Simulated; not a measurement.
**Ag2Ru: a trial structure relaxed**

Aim: relax Ag2Ru from this start, fluorite type (Fm-3m, No. 225), and see where it ends.

Computed with an electronic-structure code (DFT PBE, scalar-relativistic, plane waves, PAW, unless a step's input says otherwise).

### 1 The system as given

The structure is cubic, space group Fm-3m (No. 225). The conventional cell has a = 5.886 Å, b = 5.886 Å, c = 5.886 Å, α = 90.00°, β = 90.00°, γ = 90.00°. Ag (site symmetry -43m) is surrounded by 4 Ru at 2.55 Å. Ru (site symmetry m-3m) is surrounded by 8 Ag at 2.55 Å.

As a file:

```cif
data_structure
_symmetry_space_group_name_H-M 'Fm-3m'
_symmetry_Int_Tables_number 225
_cell_length_a 5.8855
_cell_length_b 5.8855
_cell_length_c 5.8855
_cell_angle_alpha 90.000
_cell_angle_beta 90.000
_cell_angle_gamma 90.000
_cell_volume 203.87
loop_
_atom_site_label
_atom_site_type_symbol
_atom_site_symmetry_multiplicity
_atom_site_Wyckoff_symbol
_atom_site_fract_x
_atom_site_fract_y
_atom_site_fract_z
_atom_site_occupancy
Ag1 Ag 8 c 0.25000 0.75000 0.75000 1
Ru1 Ru 4 a 0.00000 0.00000 0.00000 1
```

### 2 Probe: one point at the start

Contents of input.yaml:

```yaml
crystal:
  lattice:
    - [0.0, 2.9427627459, 2.9427627459]
    - [2.9427627459, 0.0, 2.9427627459]
    - [2.9427627459, 2.9427627459, 0.0]
  atoms:
    - { symbol: Ag, position: [0.25, 0.25, 0.25] }
    - { symbol: Ag, position: [0.75, 0.75, 0.75] }
    - { symbol: Ru, position: [0.0, 0.0, 0.0] }
basis:
  ecutwfc: 420
kpoints:
  mp_grid: { grid: [6, 6, 6] }
hamiltonian:
  xc: pbe
scf:
  occupations: { method: gaussian, width: 0.1 }
  lower_state_search: "off"
output:
  forces: true
  stress: true
  eigenvalues: true
```

Command:

```
> dft run input.yaml --threads 1 --pin off --max-ram 2560MiB --backend cpu --events-out ev --progress --plain --runs-dir out
```

Output, cut to the lines that bear on the results:

```text
[...]
SCF converged after 7 iterations
Free energy (F): -21055.836216 eV
[...]
E sigma→0 (E₀):  -21055.809181 eV
Entropy (-TS):   -0.054070 eV (-18.023 meV/atom)
Fermi energy:    17.343720 eV
[...]
--- Forces (eV/Å), atoms counted from 1 ---
  atom   1  Ag    -0.00000000     0.00000000     0.00000000
  atom   2  Ag    -0.00000000     0.00000000    -0.00000000
  atom   3  Ru    -0.00000000     0.00000000    -0.00000000
[...]
--- Stress (GPa, compression-positive) ---
       23.789406       0.000000      -0.000000
        0.000000      23.789406      -0.000000
        0.000000       0.000000      23.789406
  P = ⅓ Tr σ = 23.7894 GPa (237.894 kbar)
--- Band table (eV; the first three rows and the last of 16) ---
[...]
```

Run time: 1.4 s. Hardware: 1 thread of Arm Neoverse V2, shared host; peak memory 0.31 GiB.

The probe gives pressure 23.8 GPa, largest force 0.00 eV/Å, gap on this mesh none (metal). With stress or forces this large, a rough relaxation on a coarse mesh goes ahead of the careful one.

### 3 Coarse relaxation

Edit input.yaml of step 2 so:

```diff
@@ -22 +22,6 @@
   eigenvalues: true
+relax:
+  adjacent_minimum: "off"
+  f_tol: 0.04
+  max_steps: 70
+  cell: { stress_tol: 0.4 }
```

Command:

```
> dft run input.yaml --threads 1 --pin off --max-ram 2560MiB --backend cpu --events-out ev --progress --plain --runs-dir out
```

Output:

```text
Warning: RAYON_NUM_THREADS=1 ignored (pool sized by the plan → 1); use --threads N
Engine: dft, aarch64-unknown-linux-gnu
Pseudopotentials: kind: paw
Pseudopotential: Ag, paw, valence charge 19, recommended cutoff 420 eV (normal), Ag.paw
Pseudopotential: Ru, paw, valence charge 16, recommended cutoff 420 eV (normal), Ru.paw
Functional definition: PBE
  parameter kappa = 0.804
  parameter beta = 0.06672455060314922
  exchange = pbe_x(kappa = kappa, mu = beta*pi^2/3)
  correlation = pbe_c(beta = beta)
Crystal: 3 atoms, lattice volume = 50.968 Å³
Basis set: ecut = 420 eV, 965 PW (Γ), exchange–correlation on 60×60×60 points (8 copies of the dense FFT grid, shifted against one another)
Bands: 33, of which v1, the nominal top of the filled ones, is band 27 counted from 1 (26 counted from 0)
Symmetry: 48 space group operations
Space group: Fm-3m (ITA 225), of the structure as read, at distance tolerance 3.7e-5 Å
k-points: 16 of 216
Non-local potential: Ag, projectors of the file, l = 0: 3, l = 1: 2, l = 2: 2, l = 3: 1
Non-local potential: Ru, projectors of the file, l = 0: 3, l = 1: 2, l = 2: 2, l = 3: 1
PAW form: soft (Blöchl's): semilocal exchange-correlation on the pseudo side does not see the compensation charge
PAW one-centre angular grid: Ag, 590 points (default); XC on 64 Gauss nodes
PAW one-centre angular grid: Ru, 590 points (default); XC on 64 Gauss nodes
Initial density: superposition of atomic densities (neutral atoms: chi_scale 0, normalization atom), corrected by the library's trained network
Initial wavefunctions: pseudopotential atomic-orbital guess
Functional: x = pbe(κ = 0.804, μ = 0.2195149727645171), c = pbe(β = 0.06672455060314922)
SCF iter   1: F=—  HF=-21055.842997 eV  |F-HF|=—  |Δ(HF+E_count)|=         —  Δρ=7.70e-3  dr2=5.24e-2  ethr=1.77e-3  ⟨swp⟩=5.5  Hψ=1808  notcnv=0  defer=6
preconditioner: auto → LDOS  [metal: Δε(μ)=0.018 eV  Ē_g=9.135 eV  σ=0.100 eV  W_gap=0.10  n_scr=14 (ndim 8)  ℏωp=28.5 eV  f_vac=0.040  D(μ)=10.65/eV (n_scr^D=180)  β→1.0]
SCF iter   2: F=—  HF=-21055.840465 eV  |F-HF|=—  |Δ(HF+E_count)|=   2.53e-3  Δρ=6.10e-3  dr2=2.30e-2  ethr=9.70e-5  ⟨swp⟩=2.8  Hψ=886  notcnv=0  defer=11
SCF iter   3: F=—  HF=-21055.838608 eV  |F-HF|=—  |Δ(HF+E_count)|=   1.86e-3  Δρ=4.13e-3  dr2=1.57e-2  ethr=4.25e-5  ⟨swp⟩=2.6  Hψ=870  notcnv=0  defer=11
SCF iter   4: F=—  HF=-21055.836474 eV  |F-HF|=—  |Δ(HF+E_count)|=   2.13e-3  Δρ=1.69e-3  dr2=2.20e-3  ethr=2.91e-5  ⟨swp⟩=1.9  Hψ=538  notcnv=0  defer=11
SCF iter   5: F=—  HF=-21055.836197 eV  |F-HF|=—  |Δ(HF+E_count)|=   2.78e-4  Δρ=2.58e-4  dr2=2.40e-5  ethr=4.07e-6  ⟨swp⟩=2.1  Hψ=705  notcnv=0  defer=11
SCF iter   6: F=—  HF=-21055.836215 eV  |F-HF|=—  |Δ(HF+E_count)|=   1.86e-5  Δρ=6.22e-5  dr2=2.01e-6  ethr=4.45e-8  ⟨swp⟩=2.0  Hψ=860  notcnv=0  defer=11
SCF iter   7: F=-21055.836216 eV  HF=-21055.836216 eV  |F-HF|=1.18e-8  |Δ(HF+E_count)|=   6.36e-7  Δρ=1.01e-5  dr2=5.14e-8  ethr=1.85e-10  ⟨swp⟩=7.6  Hψ=2521  notcnv=0
SCF 1 converged in 7 iterations: F = -21055.836216 eV  dr2 = 5.14e-8
relax step   1: F+E_penalty+E_count = -21055.83621595 eV  Δ(F+E_penalty+E_count) = +0.000e0 eV  max|allowed force component| = 3.547e-17 eV/Å  Δτ_max = 0.0000 Å  P = +23.789 GPa  Ω = 50.968 Å³  (7 SCF iters, dr2 threshold 1.00e-7 eV, accepted)
Crystal: 3 atoms, lattice volume = 58.791 Å³
Basis set: ecut = 420 eV, 1139 PW (Γ), exchange–correlation on 60×60×60 points (8 copies of the dense FFT grid, shifted against one another)
Initial density: handed on by an earlier stage of this run
Initial wavefunctions: those handed on with the density
iter 1 solved again at ethr=3.95e-4 eV; its pass at ethr=3.10e-3 eV (dr2=2.13e-1 eV) is discarded
SCF iter   1: F=—  HF=-21056.420438 eV  |F-HF|=—  |Δ(HF+E_count)|=         —  Δρ=1.60e-2  dr2=2.15e-1  ethr=3.95e-4  ⟨swp⟩=2.0  Hψ=2484  notcnv=0
preconditioner: auto → LDOS  [metal: Δε(μ)=0.009 eV  Ē_g=8.283 eV  σ=0.100 eV  W_gap=0.05  n_scr=14 (ndim 8)  ℏωp=26.5 eV  f_vac=0.058  D(μ)=11.43/eV (n_scr^D=180)  β→1.0]
SCF iter   2: F=—  HF=-21056.394583 eV  |F-HF|=—  |Δ(HF+E_count)|=   2.59e-2  Δρ=1.16e-2  dr2=1.31e-1  ethr=3.95e-4  ⟨swp⟩=2.0  Hψ=856  notcnv=0
SCF iter   3: F=—  HF=-21056.388704 eV  |F-HF|=—  |Δ(HF+E_count)|=   5.88e-3  Δρ=8.40e-3  dr2=6.31e-2  ethr=2.42e-4  ⟨swp⟩=2.9  Hψ=919  notcnv=0  defer=6
SCF iter   4: F=—  HF=-21056.380272 eV  |F-HF|=—  |Δ(HF+E_count)|=   8.43e-3  Δρ=4.15e-3  dr2=1.90e-2  ethr=1.17e-4  ⟨swp⟩=1.9  Hψ=672  notcnv=0  defer=6
SCF iter   5: F=—  HF=-21056.377684 eV  |F-HF|=—  |Δ(HF+E_count)|=   2.59e-3  Δρ=8.62e-4  dr2=7.60e-4  ethr=3.52e-5  ⟨swp⟩=1.4  Hψ=566  notcnv=0  defer=6
SCF iter   6: F=—  HF=-21056.377651 eV  |F-HF|=—  |Δ(HF+E_count)|=   3.38e-5  Δρ=8.12e-5  dr2=2.65e-6  ethr=1.41e-6  ⟨swp⟩=1.9  Hψ=580  notcnv=0  defer=6
SCF iter   7: F=—  HF=-21056.377614 eV  |F-HF|=—  |Δ(HF+E_count)|=   3.62e-5  Δρ=1.24e-5  dr2=4.60e-8  ethr=5.56e-10  ⟨swp⟩=8.7  Hψ=2466  notcnv=0
SCF iter   8: F=-21056.377614 eV  HF=-21056.377614 eV  |F-HF|=1.44e-9  |Δ(HF+E_count)|=   7.46e-8  Δρ=1.86e-6  dr2=1.54e-9  ethr=8.52e-11  ⟨swp⟩=2.1  Hψ=1633  notcnv=0
SCF 2 converged in 8 iterations: F = -21056.377614 eV  dr2 = 1.54e-9
relax step   2: F+E_penalty+E_count = -21056.37761449 eV  Δ(F+E_penalty+E_count) = -5.414e-1 eV  max|allowed force component| = 1.203e-16 eV/Å  Δτ_max = 0.0000 Å  P = +1.535 GPa  Ω = 58.791 Å³  energy of the carried Pulay correction = -3.497e-3 eV  (8 SCF iters, dr2 threshold 3.00e-7 eV, accepted)
Crystal: 3 atoms, lattice volume = 59.420 Å³
Basis set: ecut = 420 eV, 1211 PW (Γ), exchange–correlation on 60×60×60 points (8 copies of the dense FFT grid, shifted against one another)
iter 1 solved again at ethr=1.43e-6 eV; its pass at ethr=3.10e-3 eV (dr2=7.75e-4 eV) is discarded
SCF iter   1: F=—  HF=-21056.381359 eV  |F-HF|=—  |Δ(HF+E_count)|=         —  Δρ=1.11e-3  dr2=9.31e-4  ethr=1.43e-6  ⟨swp⟩=2.0  Hψ=2280  notcnv=0
preconditioner: auto → LDOS  [metal: Δε(μ)=0.020 eV  Ē_g=8.087 eV  σ=0.100 eV  W_gap=0.11  n_scr=14 (ndim 8)  ℏωp=26.4 eV  f_vac=0.059  D(μ)=11.45/eV (n_scr^D=180)  β→1.0]
SCF iter   2: F=—  HF=-21056.381228 eV  |F-HF|=—  |Δ(HF+E_count)|=   1.31e-4  Δρ=8.52e-4  dr2=6.18e-4  ethr=1.43e-6  ⟨swp⟩=2.0  Hψ=771  notcnv=0
SCF iter   3: F=—  HF=-21056.381192 eV  |F-HF|=—  |Δ(HF+E_count)|=   3.68e-5  Δρ=5.13e-4  dr2=2.55e-4  ethr=1.14e-6  ⟨swp⟩=2.1  Hψ=751  notcnv=0
SCF iter   4: F=—  HF=-21056.381163 eV  |F-HF|=—  |Δ(HF+E_count)|=   2.83e-5  Δρ=2.85e-4  dr2=8.93e-5  ethr=4.73e-7  ⟨swp⟩=1.3  Hψ=573  notcnv=0
SCF iter   5: F=—  HF=-21056.381151 eV  |F-HF|=—  |Δ(HF+E_count)|=   1.25e-5  Δρ=6.29e-5  dr2=4.12e-6  ethr=1.65e-7  ⟨swp⟩=1.3  Hψ=535  notcnv=0
SCF iter   6: F=-21056.381150 eV  HF=-21056.381150 eV  |F-HF|=4.62e-9  |Δ(HF+E_count)|=   2.57e-7  Δρ=6.51e-6  dr2=1.72e-8  ethr=5.56e-10  ⟨swp⟩=3.1  Hψ=1915  notcnv=0
SCF 3 converged in 6 iterations: F = -21056.381150 eV  dr2 = 1.72e-8
relax step   3: F+E_penalty+E_count = -21056.38115045 eV  Δ(F+E_penalty+E_count) = -3.536e-3 eV  max|allowed force component| = 1.110e-16 eV/Å  Δτ_max = 0.0000 Å  P = +0.411 GPa  Ω = 59.420 Å³  energy of the carried Pulay correction = -3.757e-3 eV  (6 SCF iters, dr2 threshold 3.00e-7 eV, accepted)
Crystal: 3 atoms, lattice volume = 59.660 Å³
iter 1 solved again at ethr=1.53e-7 eV; its pass at ethr=3.10e-3 eV (dr2=8.26e-5 eV) is discarded
SCF iter   1: F=—  HF=-21056.381390 eV  |F-HF|=—  |Δ(HF+E_count)|=         —  Δρ=4.18e-4  dr2=1.31e-4  ethr=1.53e-7  ⟨swp⟩=2.0  Hψ=2193  notcnv=0
preconditioner: auto → LDOS  [metal: Δε(μ)=0.020 eV  Ē_g=8.056 eV  σ=0.100 eV  W_gap=0.11  n_scr=14 (ndim 8)  ℏωp=26.3 eV  f_vac=0.059  D(μ)=11.46/eV (n_scr^D=180)  β→1.0]
SCF iter   2: F=—  HF=-21056.381369 eV  |F-HF|=—  |Δ(HF+E_count)|=   2.09e-5  Δρ=3.12e-4  dr2=8.37e-5  ethr=1.53e-7  ⟨swp⟩=2.3  Hψ=896  notcnv=0
SCF iter   3: F=—  HF=-21056.381364 eV  |F-HF|=—  |Δ(HF+E_count)|=   5.25e-6  Δρ=1.90e-4  dr2=3.49e-5  ethr=1.53e-7  ⟨swp⟩=2.1  Hψ=754  notcnv=0
SCF iter   4: F=—  HF=-21056.381360 eV  |F-HF|=—  |Δ(HF+E_count)|=   4.07e-6  Δρ=1.05e-4  dr2=1.23e-5  ethr=6.46e-8  ⟨swp⟩=1.4  Hψ=584  notcnv=0
SCF iter   5: F=—  HF=-21056.381358 eV  |F-HF|=—  |Δ(HF+E_count)|=   1.71e-6  Δρ=2.52e-5  dr2=6.59e-7  ethr=2.28e-8  ⟨swp⟩=1.2  Hψ=532  notcnv=0
SCF iter   6: F=-21056.381358 eV  HF=-21056.381358 eV  |F-HF|=7.02e-10  |Δ(HF+E_count)|=   4.99e-8  Δρ=2.64e-6  dr2=2.74e-9  ethr=5.56e-10  ⟨swp⟩=4.1  Hψ=1675  notcnv=0
SCF 4 converged in 6 iterations: F = -21056.381358 eV  dr2 = 2.74e-9
relax step   4: F+E_penalty+E_count = -21056.38135825 eV  Δ(F+E_penalty+E_count) = -2.078e-4 eV  max|allowed force component| = 1.511e-16 eV/Å  Δτ_max = 0.0000 Å  P = -0.001 GPa  Ω = 59.660 Å³  energy of the carried Pulay correction = -3.856e-3 eV  (6 SCF iters, dr2 threshold 3.00e-7 eV, accepted)
Initial wavefunctions: pseudopotential atomic-orbital guess (no wavefunctions were taken with the density)
iter 1 solved again at ethr=4.86e-8 eV; its pass at ethr=3.10e-3 eV (dr2=2.63e-5 eV) is discarded
SCF iter   1: F=—  HF=-21056.382356 eV  |F-HF|=—  |Δ(HF+E_count)|=         —  Δρ=6.73e-4  dr2=1.40e-5  ethr=4.86e-8  ⟨swp⟩=3.2  Hψ=3308  notcnv=0
preconditioner: auto → LDOS  [metal: Δε(μ)=0.020 eV  Ē_g=8.053 eV  σ=0.100 eV  W_gap=0.11  n_scr=14 (ndim 8)  ℏωp=26.3 eV  f_vac=0.059  D(μ)=11.46/eV (n_scr^D=180)  β→1.0]
SCF iter   2: F=—  HF=-21056.384051 eV  |F-HF|=—  |Δ(HF+E_count)|=   1.70e-3  Δρ=4.56e-5  dr2=5.49e-7  ethr=2.60e-8  ⟨swp⟩=2.0  Hψ=934  notcnv=0
SCF iter   3: F=—  HF=-21056.384053 eV  |F-HF|=—  |Δ(HF+E_count)|=   1.51e-6  Δρ=2.26e-5  dr2=2.67e-7  ethr=1.02e-9  ⟨swp⟩=2.0  Hψ=956  notcnv=0
SCF iter   4: F=—  HF=-21056.384053 eV  |F-HF|=—  |Δ(HF+E_count)|=   2.62e-8  Δρ=4.53e-6  dr2=1.39e-8  ethr=4.94e-10  ⟨swp⟩=2.1  Hψ=814  notcnv=0
SCF iter   5: F=—  HF=-21056.384053 eV  |F-HF|=—  |Δ(HF+E_count)|=   2.25e-9  Δρ=2.14e-6  dr2=3.58e-9  ethr=3.56e-12  ⟨swp⟩=4.2  Hψ=1910  notcnv=0
SCF iter   6: F=-21056.384053 eV  HF=-21056.384053 eV  |F-HF|=1.25e-9  |Δ(HF+E_count)|=  2.36e-10  Δρ=1.22e-6  dr2=1.36e-9  ethr=3.56e-12  ⟨swp⟩=4.0  Hψ=1690  notcnv=0
SCF 5 converged in 6 iterations: F = -21056.384053 eV  dr2 = 1.36e-9
relax step   5: F+E_penalty+E_count = -21056.38405273 eV  Δ(F+E_penalty+E_count) = -2.694e-3 eV  max|allowed force component| = 1.449e-16 eV/Å  Δτ_max = 0.0000 Å  P = +0.014 GPa  Ω = 59.660 Å³  stress off target by 1.37e-2 GPa  SCF on the basis re-selected at this cell (its energy is not comparable with the rows above)  (6 SCF iters)
basis re-selected at this cell: Δ(F+E_penalty+E_count) = -2.694e-3 eV, ΔP = +0.015 GPa vs the last step (what re-selecting the basis moved, of the pressure what is left beyond the Pulay correction that the steps carried, after the strain that the cell walked since its last selection, with what the two solves' SCF thresholds leave and, on support functions, any second-order correction that the steps lacked; it is no measure of the basis error at this ecutwfc). This SCF's stress stands 1.37e-2 GPa from its target on what of the cell is left free (relax.cell.stress_tol is 4.00e-1 GPa) and its largest allowed force component is 1.45e-16 eV/Å (relax.f_tol is 4.00e-2 eV/Å): within both
SCF converged after 6 iterations
Free energy (F): -21056.384053 eV
Harris-Foulkes:  -21056.384053 eV  (|F-HF|=1.25e-9)
Internal energy: -21056.326730 eV  (E = F + TS)
E sigma→0 (E₀):  -21056.355392 eV
Entropy (-TS):   -0.057322 eV (-19.107 meV/atom)
Fermi energy:    13.946282 eV
--- Per-component energies (eV) ---
  E_band       = -769.023406
  E_kinetic    = 1567.936211
  E_local      = -7022.658039  (includes V_loc(G=0)·N_el)
  E_nonlocal   = 505.777268
  E_hartree    = 2965.079193
  E_xc         = -557.637015
  E_vxc        = -705.325887  (∫ρ·V_xc dr)
  E_paw        = -11264.837713  (= ΣΔE_a)
  E_vpaw       = -1044.912110  (= ΣTr[D̂ρ^β])
  E_aug_tail   = 0.000429  (compensation charges beyond the density's cutoff)
  E_ewald      = -7249.987065
  E_smearing   = -0.057322  (= −TS)
  E_closure    = -0.000000  (closes the sum)
  Σ components = -21056.384053   (vs F -21056.384053, Δ=0.00e0)
--- Forces (eV/Å), atoms counted from 1 ---
  atom   1  Ag     0.00000000     0.00000000     0.00000000
  atom   2  Ag    -0.00000000    -0.00000000    -0.00000000
  atom   3  Ru    -0.00000000     0.00000000    -0.00000000
  max |Σ_I F_I| component: 3.70e-17 eV/Å
--- Stress (GPa, compression-positive) ---
        0.013703      -0.000000      -0.000000
       -0.000000       0.013703       0.000000
       -0.000000      -0.000000       0.013703
  P = ⅓ Tr σ = 0.0137 GPa (0.137 kbar)
--- Band table (eV; the first three rows and the last of 16) ---
  k-point 0: bands = ["-77.7406", "-77.7348", "-57.8250", "-41.2183", "-41.2183", "-41.2183", "-41.1885", "-41.1885", "-41.1885", "-27.8608", "-27.8608", "-27.8608", "7.7887", "8.6274", "8.6274", "9.2329", "9.2329", "9.2329", "10.0942", "10.0942", "10.0942", "11.0874", "11.0874", "12.8244", "12.8244", "12.8244", "14.0132", "14.0132", "21.9879", "22.5644", "22.5644", "22.5644", "23.6885"]
  k-point 1: bands = ["-77.7403", "-77.7352", "-57.8251", "-41.2165", "-41.2163", "-41.2163", "-41.1905", "-41.1905", "-41.1902", "-27.8613", "-27.8606", "-27.8606", "8.1400", "8.7605", "8.7605", "9.1664", "9.2811", "9.2811", "10.0322", "10.0322", "10.2396", "10.8562", "10.8562", "12.4381", "13.0491", "13.0491", "13.9309", "13.9309", "19.3377", "21.6372", "21.6372", "22.3516", "23.4698"]
  k-point 2: bands = ["-77.7392", "-77.7363", "-57.8252", "-41.2112", "-41.2110", "-41.2110", "-41.1961", "-41.1961", "-41.1954", "-27.8625", "-27.8603", "-27.8603", "8.9228", "9.1303", "9.1303", "9.2677", "9.3858", "9.3858", "9.8886", "9.8886", "10.3808", "10.3830", "10.3830", "11.8254", "13.2978", "13.2978", "13.9069", "13.9069", "16.3014", "20.6621", "20.6621", "21.9735", "23.3089"]
  k-point 15: bands = ["-77.7382", "-77.7372", "-57.8253", "-41.2238", "-41.2221", "-41.2131", "-41.1945", "-41.1845", "-41.1830", "-27.8633", "-27.8609", "-27.8597", "8.8446", "8.9098", "9.0328", "9.4840", "9.5848", "9.6091", "9.7215", "9.9189", "10.3813", "10.5696", "12.2346", "12.7186", "13.0839", "13.0967", "14.1528", "14.6806", "14.8776", "15.5489", "15.9967", "22.3144", "23.3528"]
--- Relaxed structure (4 steps of the walk, 4 accepted, 1 SCFs on fresh bases) ---
  F+E_penalty+E_count = -21056.38405273 eV   max|allowed force component| = 1.449e-16 eV/Å   (the final SCF, on the basis selected at the relaxed cell)
  cell:  # Å, volume = 59.6604 Å³
    - [-1.133720279120202e-33, 3.1013596613723617, 3.1013596613723617]
    - [3.1013596613723617, 3.7578368922698277e-34, 3.1013596613723617]
    - [3.1013596613723617, 3.1013596613723617, 8.853208907156089e-34]
  atoms:
    - { symbol: Ag, position: [0.25, 0.25, 0.25] }
    - { symbol: Ag, position: [0.75, 0.75, 0.75] }
    - { symbol: Ru, position: [7.2240921365961815e-34, -1.0560036539403102e-33, -6.028787806980079e-34] }
```

Run time: 7.7 s. Hardware: 1 thread of Arm Neoverse V2, shared host; peak memory 0.33 GiB.

Relaxation path:

| step | E - E(step 1) (eV/cell) | largest force component (eV/Å) | pressure (GPa) | volume (Å³) |
| --- | --- | --- | --- | --- |
| 1 | 0.0000 | 0.0000 | 23.79 | 50.97 |
| 2 | -0.5414 | 0.0000 | 1.54 | 58.79 |
| 3 | -0.5449 | 0.0000 | 0.41 | 59.42 |
| 4 | -0.5451 | 0.0000 | 0.00 | 59.66 |
| 5 | -0.5478 | 0.0000 | 0.01 | 59.66 |

Step 1 is the start. Step 5 repeats the geometry before it on a plane-wave basis chosen anew for that cell, so its energy need not be comparable with the rows above.

Lengths and angles in the start's conventional setting:

|  | before | after | change |
| --- | --- | --- | --- |
| a (Å) | 5.886 | 6.203 | +5.4 % |
| b (Å) | 5.886 | 6.203 | +5.4 % |
| c (Å) | 5.886 | 6.203 | +5.4 % |
| volume (Å³/atom) | 16.99 | 19.89 | +17.1 % |
| shortest distance (Å) | 2.549 | 2.686 | +5.4 % |
| space group (0.01 Å) | Fm-3m | Fm-3m | same |

Forces and stress were held to the start's 48 operations: a distortion of lower symmetry was not tested.

(Part 1 of 2 ends here.)
